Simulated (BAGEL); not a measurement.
# HF/3-21G (density fitting with qzvpp-jkfit) run of C2HAlCl2 (AlCl2(CCH))

Aim: the vertical ionisation energy of C2HAlCl2 (AlCl2(CCH)) at HF/3-21G (density fitting with qzvpp-jkfit), from 2 runs. 

The calculation is run with BAGEL 1.2.2.

1 further run of the same task is left out (set aside as unsound or not needed).

### Step 1. Starting point

C2HAlCl2: 6 atoms, total charge 0, spin state singlet. As SMILES, `C#[C][Al]([Cl])[Cl]`. Geometry: a GFN2-xTB relaxation, a rough one for these elements and not checked as a minimum.

Bond lengths: Al1–Cl2 2.026 Å, Al1–Cl3 2.027 Å, Al1–C4 1.938 Å, C4–C5 1.209 Å, C5–H6 1.055 Å. Angles: Cl2–Al1–Cl3 122.0°, Cl2–Al1–C4 119.0°, Cl3–Al1–C4 118.9°, Al1–C4–C5 179.9°, C4–C5–H6 179.9°.

### Step 2. The energy at HF/3-21G (density fitting with qzvpp-jkfit)

Input file input.json:

```json
{ "bagel" : [

{
  "title" : "molecule",
  "basis" : "3-21g",
  "df_basis" : "qzvpp-jkfit",
  "angstrom" : true,
  "geometry" : [
    { "atom" : "Al", "xyz" : [       0.607070,       1.058280,       0.009680 ] },
    { "atom" : "Cl", "xyz" : [       2.632720,       1.030540,       0.052430 ] },
    { "atom" : "Cl", "xyz" : [      -0.444300,       2.791600,      -0.020450 ] },
    { "atom" : "C", "xyz" : [      -0.356700,      -0.622610,      -0.003850 ] },
    { "atom" : "C", "xyz" : [      -0.957480,      -1.671150,      -0.013890 ] },
    { "atom" : "H", "xyz" : [      -1.481300,      -2.586660,      -0.023920 ] }
  ]
},

{ "title" : "hf" },

{ "title" : "print", "file" : "orbitals.molden", "orbitals" : true }

]}
```

Launch:

```console
$ BAGEL_NUM_THREADS=1 BAGEL input.json > input.out
```

What it wrote:

```text
* using 1 threads per process

  ===============================================================
  ===============================================================

  *** Geometry ***

  { "atom" : "Al", "xyz" : [      1.147196,      1.999859,      0.018293 ] },
  { "atom" : "Cl", "xyz" : [      4.975120,      1.947438,      0.099078 ] },
  { "atom" : "Cl", "xyz" : [     -0.839605,      5.275359,     -0.038645 ] },
  { "atom" : "C", "xyz" : [     -0.674065,     -1.176562,     -0.007275 ] },
  { "atom" : "C", "xyz" : [     -1.809375,     -3.158016,     -0.026248 ] },
  { "atom" : "H", "xyz" : [     -2.799251,     -4.888079,     -0.045202 ] },

  Number of auxiliary basis functions:      552

  Since a DF basis is specified, we compute 2- and 3-index integrals:
    o Being stored without compression. Storage requirement is 0.015 GB

  Number of basis functions:       59
  Number of electrons      :       60

    * METHOD: MOLECULE                             0.22

  *** RHF ***

  === Nuclear Repulsion ===
   273.6737246032

      * DIIS with orbital gradients will be used.

  === RHF iteration (3-21g) ===
      0      -1231.09294635          0.01222347           0.07
      1      -1231.16715297          0.00385761           0.07
      2      -1231.17387388          0.00118349           0.07
      3      -1231.17439347          0.00058469           0.07
      4      -1231.17448964          0.00006715           0.07
      5      -1231.17449325          0.00002861           0.07
      6      -1231.17449420          0.00001585           0.07
      7      -1231.17449456          0.00000698           0.07
      8      -1231.17449463          0.00000147           0.07
      9      -1231.17449464          0.00000052           0.07
     10      -1231.17449464          0.00000017           0.07
     11      -1231.17449464          0.00000005           0.07
     12      -1231.17449464          0.00000001           0.07
     13      -1231.17449464          0.00000000           0.07
    * SCF iteration converged.

    * Permanent dipole moment:
           (    0.512948,     0.903979,     0.007984) a.u.

    * METHOD: HF                                   1.16

    * METHOD: PRINT                                0.01

  ===============================================================
```

It took 1.6 s on 1 thread of Arm Neoverse V2, shared host; peak memory 0.1 GiB.

### Step 3. The doublet cation

Input file hf.json:

```json
{ "bagel" : [

{
  "title" : "molecule",
  "basis" : "3-21g",
  "df_basis" : "qzvpp-jkfit",
  "angstrom" : "true",
  "geometry" : [
    { "atom" : "Al", "xyz" : [    0.607070,    1.058280,    0.009680 ] },
    { "atom" : "Cl", "xyz" : [    2.632720,    1.030540,    0.052430 ] },
    { "atom" : "Cl", "xyz" : [   -0.444300,    2.791600,   -0.020450 ] },
    { "atom" : "C", "xyz" : [   -0.356700,   -0.622610,   -0.003850 ] },
    { "atom" : "C", "xyz" : [   -0.957480,   -1.671150,   -0.013890 ] },
    { "atom" : "H", "xyz" : [   -1.481300,   -2.586660,   -0.023920 ] }
  ]
},
{ "title" : "uhf", "charge" : 1, "nopen" : 1 },
{ "title" : "print", "file" : "orbitals.molden", "orbitals" : "true" }

]}
```

Launch:

```console
$ BAGEL_NUM_THREADS=1 BAGEL hf.json > hf.out
```

What it wrote:

```text
* using 1 threads per process

  ===============================================================
  ===============================================================

  *** Geometry ***

  { "atom" : "Al", "xyz" : [      1.147196,      1.999859,      0.018293 ] },
  { "atom" : "Cl", "xyz" : [      4.975120,      1.947438,      0.099078 ] },
  { "atom" : "Cl", "xyz" : [     -0.839605,      5.275359,     -0.038645 ] },
  { "atom" : "C", "xyz" : [     -0.674065,     -1.176562,     -0.007275 ] },
  { "atom" : "C", "xyz" : [     -1.809375,     -3.158016,     -0.026248 ] },
  { "atom" : "H", "xyz" : [     -2.799251,     -4.888079,     -0.045202 ] },

  Number of auxiliary basis functions:      552

  Since a DF basis is specified, we compute 2- and 3-index integrals:
    o Being stored without compression. Storage requirement is 0.015 GB

  Number of basis functions:       59
  Number of electrons      :       60

    * METHOD: MOLECULE                             0.22

  *** Open-shell HF ***

  === Nuclear Repulsion ===
   273.6737246032

      * DIIS with orbital gradients will be used.

  === UHF iteration (3-21g) ===
      0      -1230.70258277          0.02323009           0.14
      1      -1230.79168476          0.00763398           0.14
      2      -1230.80031574          0.00273098           0.14
      3      -1230.80164610          0.00070330           0.14
      4      -1230.80179045          0.00032098           0.14
      5      -1230.80181110          0.00010691           0.14
      6      -1230.80182450          0.00006778           0.14
      7      -1230.80183098          0.00004393           0.14
      8      -1230.80183781          0.00002095           0.14
      9      -1230.80184262          0.00000583           0.14
     10      -1230.80184474          0.00000310           0.14
     11      -1230.80184601          0.00000295           0.14
     12      -1230.80184735          0.00000203           0.14
     13      -1230.80184908          0.00000179           0.14
     14      -1230.80185063          0.00000131           0.14
     15      -1230.80185101          0.00000054           0.14
     16      -1230.80185101          0.00000012           0.14
     17      -1230.80185101          0.00000004           0.14
     18      -1230.80185101          0.00000002           0.14
     19      -1230.80185101          0.00000001           0.14
    * SCF iteration converged.

    * S^2 (UHF) is 0.7544

    * Permanent dipole moment:
           (    2.363017,     4.132751,     0.034692) a.u.

    * METHOD: UHF                                  2.97

    * METHOD: PRINT                                0.01

  ===============================================================
```

Wall time 3.6 s (1 thread of Arm Neoverse V2, shared host); peak memory 0.11 GiB.

### Step 4. What came out

Level: HF/3-21G (density fitting with qzvpp-jkfit).

| quantity | value |
| --- | --- |
| singlet C2HAlCl2: total energy | -1231.17449 Eh |
| singlet C2HAlCl2: dipole moment | 2.64 D |
| singlet C2HAlCl2: HOMO energy | -11.50 eV |
| singlet C2HAlCl2: LUMO energy | 1.07 eV |
| singlet C2HAlCl2: HOMO–LUMO gap | 12.57 eV |
| doublet cation: total energy | -1230.80185 Eh |
| doublet cation: ⟨S²⟩ | 0.754 |
| vertical ionisation energy (to the doublet cation) | 10.140 eV |

**Reading.** The vertical ionisation energy comes to 10.14 eV (978 kJ/mol). The negative HOMO energy of the first species, 11.50 eV, lies 1.36 eV above that difference.
